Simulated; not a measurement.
# C6H5FNO: the cost of one run

Computed with an electronic-structure code (the levels named in each step, unless a step's input says otherwise).

### 1 Starting point

Bond lengths: F1–C2 1.316 Å, C2–C3 1.375 Å, C3–C4 1.390 Å, C4–C5 1.406 Å, C5–C6 1.364 Å, C2–C7 1.454 Å, C6–C7 1.457 Å, C7–N8 1.628 Å, N8–O9 1.143 Å, C3–H10 1.080 Å, C4–H11 1.081 Å, C5–H12 1.079 Å, C6–H13 1.080 Å, C7–H14 1.101 Å. Angles (14 of 22 angles, heavy atoms first): F1–C2–C3 121.2°, F1–C2–C7 115.9°, C3–C2–C7 122.7°, C2–C3–C4 118.9°, C3–C4–C5 121.3°, C4–C5–C6 120.7°, C5–C6–C7 121.0°, C2–C7–C6 115.2°, C2–C7–N8 109.8°, C6–C7–N8 109.3°, C7–N8–O9 118.7°, C2–C3–H10 119.5°, C4–C3–H10 121.6°, C3–C4–H11 119.3°.

As a file:

```xyz
14

F     1.7936    0.6364    0.5806
C     0.7561    0.3780   -0.1872
C     0.9187   -0.0674   -1.4781
C    -0.2101   -0.3563   -2.2357
C    -1.5027   -0.2166   -1.7013
C    -1.6840    0.2005   -0.4158
C    -0.5464    0.4791    0.4505
N    -0.6038   -0.5030    1.7480
O     0.3468   -0.6553    2.3646
H     1.9140   -0.1626   -1.8873
H    -0.0900   -0.6902   -3.2564
H    -2.3567   -0.4333   -2.3248
H    -2.6736    0.3140    0.0011
H    -0.6855    1.3967    1.0437
```

### 2 A rough first relaxation, PBE-D4/def2-SVP

This run stands in another session on the same molecule. It ended at:

```xyz
14

F     1.6757    1.6740    0.3893
C     0.6761    1.0175   -0.1639
C     0.9598    0.0217   -1.1287
C    -0.1164   -0.6649   -1.7309
C    -1.4494   -0.3751   -1.3506
C    -1.7066    0.6286   -0.3862
C    -0.6484    1.3263    0.2154
N    -0.2202   -1.3777    0.6177
O    -0.0379   -2.3764    1.0912
H     2.0064   -0.1811   -1.4027
H     0.0876   -1.4335   -2.4924
H    -2.2847   -0.9162   -1.8199
H    -2.7435    0.8644   -0.1021
H    -0.8221    2.1123    0.9658
```

### 3 Relaxation, HF/STO-3G

Input file input.yaml:

```yaml
crystal:
  periodic: [false, false, false]
  atoms:
    - { symbol: F, position_ang: [1.67572369, 1.67404938, 0.38928648] }
    - { symbol: C, position_ang: [0.67611185, 1.01750068, -0.16392678] }
    - { symbol: C, position_ang: [0.95981227, 0.02166879, -1.12868237] }
    - { symbol: C, position_ang: [-0.1163635, -0.66491793, -1.73091983] }
    - { symbol: C, position_ang: [-1.44936687, -0.37509674, -1.35056192] }
    - { symbol: C, position_ang: [-1.70659394, 0.62855827, -0.38617637] }
    - { symbol: C, position_ang: [-0.64844602, 1.32632891, 0.21540633] }
    - { symbol: "N", position_ang: [-0.22021266, -1.37765948, 0.61772623] }
    - { symbol: O, position_ang: [-0.03794229, -2.37643044, 1.09120406] }
    - { symbol: H, position_ang: [2.0064223, -0.18111296, -1.40274944] }
    - { symbol: H, position_ang: [0.08758434, -1.43348269, -2.4924489] }
    - { symbol: H, position_ang: [-2.2847024, -0.91617191, -1.81986714] }
    - { symbol: H, position_ang: [-2.74348048, 0.8643558, -0.10214002] }
    - { symbol: H, position_ang: [-0.8221363, 2.11234034, 0.96578967] }
total_charge: 1
basis:
  gaussian: { orbitals: STO-3G }
hamiltonian:
  xc: hf
relax:
  f_tol: 0.004
  max_steps: 150
```

The run is started by

```bash
dft run input.yaml --threads 4 --pin off --max-ram 10240MiB --backend cpu --events-out ev --progress --plain --runs-dir out
```

Q: Estimate wall time and peak memory on 4 threads of Intel Xeon at 2.70GHz, shared host.

About 39 s, with a peak of 0.15 GiB.
